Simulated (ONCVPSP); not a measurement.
**Mg: generating and testing an ONCV potential**

Do these settings give a usable potential? It is generated, then checked for transferability, scattering, ghosts and hardness.

Method: ONCVPSP 4.0.1.1 (patched build), LDA (Perdew-Wang 92), scalar-relativistic.

## Step 1: The design

The settings as typed:

| Item | Value |
| --- | --- |
| element | magnesium (Mg, Z = 12) |
| type | optimised norm-conserving Vanderbilt (ONCV) |
| frozen core | [He] |
| valence charge | 10 |
| reference configuration | 2s2 2p6 3s2 |
| partial waves | 2s+3s: rc 1.10 bohr, ncon 5, nbas 8, qcut 13.8 1/bohr, 2 projectors; 2p: rc 0.70 bohr, ncon 5, nbas 8, qcut 24.4 1/bohr, 1 projector; d scattering state at 0.16 Ha: rc 0.95 bohr, ncon 4, nbas 7, qcut 10.4 1/bohr, 1 projector |
| local potential | polynomial inside 0.50 bohr (lpopt 5, dvloc0 3 Ha) |
| core correction | Teter function, fcfact 1.75, rcfact 1.35 |

The outer shells as boxes (Hund's rule for the drawing; the calculation is spin-unpolarised):

```
[He] core
2s [↑↓]
2p [↑↓][↑↓][↑↓]
3s [↑↓]
```

An earlier all-electron run gives the scale for the radii.

All-electron outer shells of the reference configuration (LDA (PZ), scalar-relativistic, ld1.x):

| shell | level (eV) | outermost node (bohr) | outermost maximum (bohr) |
| --- | --- | --- | --- |
| 1s | -1253.43 | – | 0.09 |
| 2s | -79.28 | 0.18 | 0.55 |
| 2p | -46.72 | – | 0.48 |
| 3s | -4.79 | 0.90 | 2.53 |
| 3p | -1.38 | 0.96 | 3.50 |

## Step 2: The generation run

Input file Mg.dat:

```
# ATOM AND REFERENCE CONFIGURATION
# atsym  z   nc   nv     iexc    psfile
  Mg 12.00    1    3  -001012      upf
#
#   n    l    f
    1    0    2.00
    2    0    2.00
    2    1    6.00
    3    0    2.00
#
# PSEUDOPOTENTIAL AND OPTIMIZATION
# lmax
    2
#
#   l,   rc,      ep,       ncon, nbas, qcut
    0    1.10    0.00    5    8   13.80
    1    0.70    0.00    5    8   24.40
    2    0.95    0.16    4    7   10.40
#
# LOCAL POTENTIAL
# lloc, lpopt,  rc(5),   dvloc0
    4    5    0.50    3.00
#
# VANDERBILT-KLEINMAN-BYLANDER PROJECTORs
# l, nproj, debl
    0    2    0.80
    1    1    1.90
    2    1    2.20
#
# MODEL CORE CHARGE
# icmod, fcfact, rcfact
    3    1.75    1.35
#
# LOG DERIVATIVE ANALYSIS
# epsh1, epsh2, depsh
   -4.00    5.00    0.02
#
# OUTPUT GRID
# rlmax, drl
    6.00    0.01
#
# TEST CONFIGURATIONS
# ncnf
    4
# nvcnf
#   n    l    f
    3
    2    0    2.00
    2    1    6.00
    3    0    1.00
#
    3
    2    0    2.00
    2    1    6.00
    3    0    0.00
#
    3
    2    0    2.00
    2    1    6.00
    3    0    1.50
#
    4
    2    0    2.00
    2    1    6.00
    3    0    0.00
    3    1    2.00
#
```

Command:

```
$ oncvpsp.x < Mg.dat > Mg.out
```

What the program wrote to Mg.out (without the consistency checks and plot data):

```text
ONCVPSP  (Optimized Norm-Conservinng Vanderbilt PSeudopotential)
scalar-relativistic version 4.0.1.1, modified

#   n    l    f        energy (Ha)
    1    0    2.00    -4.6062488E+01
    2    0    2.00    -2.9141095E+00
    2    1    6.00    -1.7171481E+00
    3    0    2.00    -1.7573143E-01

Reference configufation results
  iterations    25
  all-electron total energy (Ha)   -1.99456229D+02

Begin loop to  construct optimized pseudo wave functions
and semi-local pseudopoentials for all angular momenta

Calculating optimized projector #   1

 for l=   0

    Fraction of norm inside rc  0.893740
    Optimizing pswf for qcut=  13.82 a_B^-1,  ecut=  95.47 Ha
    Residual kinetic energy error=  1.52D-07 Ha

    Energy error per electron        Cutoff
         Ha          eV             Ha
         0.01000     0.27211       35.65
         0.00100     0.02721       55.27
         0.00010     0.00272       69.17
         0.00001     0.00027       80.17

Calculating optimized projector #   2

 for l=   0

    Fraction of norm inside rc  0.025291
    Optimizing pswf for qcut=  13.82 a_B^-1,  ecut=  95.47 Ha
    Residual kinetic energy error=  3.22D-08 Ha

    Energy error per electron        Cutoff
         Ha          eV             Ha
         0.01000     0.27211        9.50
         0.00100     0.02721       34.69
         0.00010     0.00272       56.00
         0.00001     0.00027       70.92

Calculating optimized projector #   1

 for l=   1

    Fraction of norm inside rc  0.595202
    Optimizing pswf for qcut=  24.38 a_B^-1,  ecut= 297.29 Ha
    Residual kinetic energy error=  1.00D-08 Ha

    Energy error per electron        Cutoff
         Ha          eV             Ha
         0.01000     0.27211      135.02
         0.00100     0.02721      175.95
         0.00010     0.00272      210.15
         0.00001     0.00027      238.42

   Wellstate for l =  2  n =  3
     eigenvalue =   0.1600
     asymptotic potential =   0.6600
     half-point radius =  9.0307

Calculating optimized projector #   1

 for l=   2

    Fraction of norm inside rc  0.001127
    Optimizing pswf for qcut=  10.41 a_B^-1,  ecut=  54.23 Ha
    Residual kinetic energy error=  8.29D-07 Ha

    Energy error per electron        Cutoff
         Ha          eV             Ha
         0.01000     0.27211        1.74
         0.00100     0.02721        7.39
         0.00010     0.00272       21.04
         0.00001     0.00027       38.10

Construct Vanderbilt / Kleinmman-Bylander projectors

B matrix Hermiticity error, ll=   0
   1   2    1.5681E-04

  Orthonormal projector coefficients  1.7382E+01  2.3487E+00

Model core correction analysis
  based on d2Exc/dn_idn_j

d2excae - all-electron derivatives

   -6.685149D-02   -6.141893D-02   -3.279487D-03
   -6.141959D-02   -6.413569D-02   -3.891284D-03
   -3.279372D-03   -3.890864D-03   -3.598408D-02

d2excps - pseudofunction derivatives with no core correction

   -6.713890D-02   -6.639240D-02   -3.328477D-03
   -6.639251D-02   -6.854202D-02   -4.132316D-03
   -3.328363D-03   -4.131926D-03   -3.598720D-02

rms 2nd derivative error    2.770576E-03

rmatch, rhocmatch    0.2137   88.9754

Teter function model core charge with specified parameters

d2excps - pseudofunction derivatives with core correction

   -6.588239D-02   -6.516690D-02   -3.260089D-03
   -6.516706D-02   -6.711461D-02   -4.066100D-03
   -3.259960D-03   -4.065698D-03   -3.598348D-02

rms 2nd derivative error    2.053881E-03

Pseudoatom total energy  -63.324360

Diagnostic tests using Vanderbilt-Kleinman-Bylander pseudopotentials
  1 or more projectors used as specified by nproj input data

   l    rcore       rmatch      e in        delta e   norm test  slope test

   0   1.1004035   1.1338141  -2.9141095   0.0000024   1.0001210   1.0001213
   0   1.1004035   1.1338141  -0.1757314   0.0000038   1.0000479   1.0000395

   1   0.7025923   0.7239245  -1.7171481  -0.0000537   0.9999956   1.0000504

   2   0.9532359   0.9821782   0.1600000   0.0000575   1.0000027   1.0000027

 Testing for bound ghosts
   n   l    E NL Schr. Eq   E Basis Diag.   E Cutoff

   1   0       -2.914107       -2.914034    217.23
   2   0       -0.175728        0.181705    217.23

   2   1       -1.717202       -1.689256    448.92

 Testing for highly-localized positive-energy ghosts
       l    <radius>/rc     E Basis Diag.   E Cutoff

Test configuration 0

   n   l     f        eae           eps        diff
   1   0  2.0000  -46.06248790
   2   0  2.0000   -2.91410945   -2.91410710    2.36D-06
   2   1  6.0000   -1.71714805   -1.71720179   -5.37D-05
   3   0  2.0000   -0.17573143   -0.17572758    3.85D-06

    Total energies and differences
      AE_ref= -1.99456229D+02  AE_tst= -1.99456229D+02  dif=  0.00D+00
      PS_ref= -6.33243598D+01  PS_tst= -6.33243598D+01  dif= -1.42D-14
      PSP excitation error=  1.42D-14

Test configuration 1

   n   l     f        eae           eps        diff
   1   0  2.0000  -46.40244118
   2   0  2.0000   -3.24899108   -3.24903864   -4.76D-05
   2   1  6.0000   -2.05151212   -2.05166254   -1.50D-04
   3   0  1.0000   -0.42340313   -0.42339790    5.23D-06

    Total energies and differences
      AE_ref= -1.99456229D+02  AE_tst= -1.99159742D+02  dif=  2.96D-01
      PS_ref= -6.33243598D+01  PS_tst= -6.30278707D+01  dif=  2.96D-01
      PSP excitation error= -2.06D-06

Test configuration 2

   n   l     f        eae           eps        diff
   1   0  2.0000  -46.81771190
   2   0  2.0000   -3.65502956   -3.65516993   -1.40D-04
   2   1  6.0000   -2.45626538   -2.45662452   -3.59D-04

    Total energies and differences
      AE_ref= -1.99456229D+02  AE_tst= -1.98606909D+02  dif=  8.49D-01
      PS_ref= -6.33243598D+01  PS_tst= -6.24750337D+01  dif=  8.49D-01
      PSP excitation error= -5.98D-06

Test configuration 3

   n   l     f        eae           eps        diff
   1   0  2.0000  -46.22178126
   2   0  2.0000   -3.07142590   -3.07144252   -1.66D-05
   2   1  6.0000   -1.87426267   -1.87435348   -9.08D-05
   3   0  1.5000   -0.29494756   -0.29494278    4.78D-06

    Total energies and differences
      AE_ref= -1.99456229D+02  AE_tst= -1.99339028D+02  dif=  1.17D-01
      PS_ref= -6.33243598D+01  PS_tst= -6.32071581D+01  dif=  1.17D-01
      PSP excitation error= -7.04D-07

Test configuration 4

   n   l     f        eae           eps        diff
   1   0  2.0000  -46.20750093
   2   0  2.0000   -3.05715536   -3.05739892   -2.44D-04
   2   1  6.0000   -1.85887579   -1.85954979   -6.74D-04
   3   1  2.0000   -0.09910022   -0.09909272    7.50D-06

    Total energies and differences
      AE_ref= -1.99456229D+02  AE_tst= -1.99189191D+02  dif=  2.67D-01
      PS_ref= -6.33243598D+01  PS_tst= -6.30571855D+01  dif=  2.67D-01
      PSP excitation error= -1.36D-04
```

It took 3.1 s on 1 thread of Neoverse-V1, shared host.

All-electron and pseudo partial waves u(r) = r·R(r), from the program's wave files:

```
r (bohr)   2p AE   2p PS
   0.055  0.1175  0.0724
   0.110  0.3448  0.2636
   0.165  0.5807  0.5146
   0.220  0.7829  0.7586
   0.275  0.9380  0.9492
   0.330  1.0461  1.0714
   0.385  1.1122  1.1344
   0.440  1.1438  1.1564
   0.495  1.1481  1.1530
   0.550  1.1319  1.1331
   0.605  1.1007  1.1008
   0.660  1.0589  1.0589
   0.715  1.0101  1.0101
   0.770  0.9569  0.9570
   0.825  0.9015  0.9015
   0.880  0.8454  0.8454
   0.935  0.7896  0.7896
   0.990  0.7351  0.7351
   1.045  0.6824  0.6824
   1.100  0.6319  0.6319
   1.155  0.5839  0.5839
   1.210  0.5386  0.5386
   1.265  0.4959  0.4959
   1.320  0.4560  0.4560
   1.375  0.4188  0.4188
   1.430  0.3841  0.3841
```

Densities times 4π (e/bohr³); a dash where the program caps the true core:

```
r (bohr)  pseudo valence  true core  model core
   0.055           28.41          –       138.6
   0.165           76.26      269.7       53.39
   0.275            88.5      22.53       6.308
   0.385           66.91      1.972     0.07277
   0.495           44.07     0.1799     0.00289
   0.605           27.82    0.01693   9.186e-05
   0.715           16.94   0.001636   1.656e-06
   0.825           10.06  0.0001616   5.583e-06
   0.935           5.922  1.612e-05           0
   1.045           3.499  1.628e-06           0
   1.155           2.096  1.953e-07           0
   1.265            1.29          0           0
   1.375          0.8256          0           0
```

## Step 3: Transferability, from the output's test configurations

Energies count from the reference configuration 2s2 2p6 3s2; the error is all-electron less pseudo.

```tsv
valence configuration	charge	ΔE all-electron (eV)	error AE − PS (meV)
2s2 2p6 3s1	+1	8.068	-0.1
2s2 2p6 3s0	+2	23.111	-0.2
2s2 2p6 3s1.5	+0.5	3.189	0.0
2s2 2p6 3s0 3p2	0	7.266	-3.7
```

## Step 4: Scattering by logarithmic derivatives

Taken from the files of the generation run. The phase is arctan(r·R′/R) of the radial function R, unwrapped, with energies in Ha. A pole is an energy at which the radial function vanishes at the test radius. The pseudo phase is shifted by a multiple of π to meet the all-electron one at the reference energy. Levels narrower than the energy grid can be missing from the poles. The last column is the largest difference on the grid between −0.5 and +0.5 Ha.

| channel | radius (bohr) | reference (Ha) | poles AE | poles PS | window around the reference with phases within 0.05 rad (Ha) | largest difference near zero (rad) |
| --- | --- | --- | --- | --- | --- | --- |
| s | 1.11 | -0.18 | -1.87 | -1.87 | the whole range | 0.000 |
| p | 0.71 | -1.72 | 3.13 | 3.18 | the whole range | 0.001 |
| d | 0.96 | 0.16 | none | none | the whole range | 0.000 |

Phases (rad) along the scan:

```
E (Ha)    p AE    p PS    d AE    d PS
 -3.98  -0.263  -0.262   1.135   1.135
 -3.50  -0.464  -0.463   1.110   1.110
 -3.02  -0.648  -0.648   1.081   1.081
 -2.54  -0.809  -0.809   1.047   1.047
 -2.06  -0.944  -0.944   1.007   1.007
 -1.58  -1.056  -1.056   0.959   0.959
 -1.10  -1.149  -1.149   0.901   0.901
 -0.62  -1.227  -1.227   0.830   0.830
 -0.14  -1.293  -1.292   0.741   0.741
  0.34  -1.349  -1.348   0.628   0.628
  0.82  -1.398  -1.397   0.485   0.485
  1.30  -1.441  -1.439   0.306   0.306
  1.78  -1.479  -1.477   0.090   0.091
  2.26  -1.514  -1.512  -0.150  -0.149
  2.74  -1.546  -1.544  -0.391  -0.390
  3.22  -1.576  -1.573  -0.609  -0.606
  3.70  -1.604  -1.601  -0.789  -0.786
  4.18  -1.632  -1.627  -0.934  -0.931
  4.66  -1.658  -1.653  -1.048  -1.045
```

## Step 5: Convergence and ghost test

Read off the output, the cutoffs (Ha) at which the residual kinetic energy of the hardest occupied pseudo-wave falls to 1 and 0.1 mHa per electron: 176 Ha and 210 Ha.

The program's own ghost test: no bound ghost flagged; no localised positive-energy state flagged.

Cutoff (Ha) at which the first wave of each channel reaches a given error (Ha per electron):

```
  error     s      p     d
1.0e-02  35.7  135.0   1.7
3.2e-03  46.5  155.8   3.6
1.0e-03  55.3  176.0   7.4
3.2e-04  62.7  193.3  13.2
1.0e-04  69.2  210.2  21.0
3.2e-05  74.9  225.4  29.7
1.0e-05  80.2  238.4  38.1
```

## Step 6: Results

| quantity | value |
| --- | --- |
| cutoffs for 1 and 0.1 mHa per electron, occupied waves | 176 Ha and 210 Ha |
| bound ghosts | none found |
| GHOST(+) flags | none at low energy |
| largest test error (AE − PS) | -3.7 meV, for 2s2 2p6 3s0 3p2 |
| largest phase difference near zero energy, channels read | 0.001 rad |
| rms error of d²Exc/dn², without and with the model core | 2.77 and 2.05 mHa |

In words: The worst unpolarised test, 2s2 2p6 3s0 3p2, is off by 3.7 meV on 7.3 eV; by total energies transferability rates as very good. It counts as very hard, with 176 Ha needed at the looser tolerance. At the looser tolerance the 2p wave is the slowest; 2s needs 55 Ha. No bound ghost shows below the valence levels. Near zero energy the phases of the channels with partial waves agree within 0.001 rad. These are tests on the free atom; a crystal test is still owed.
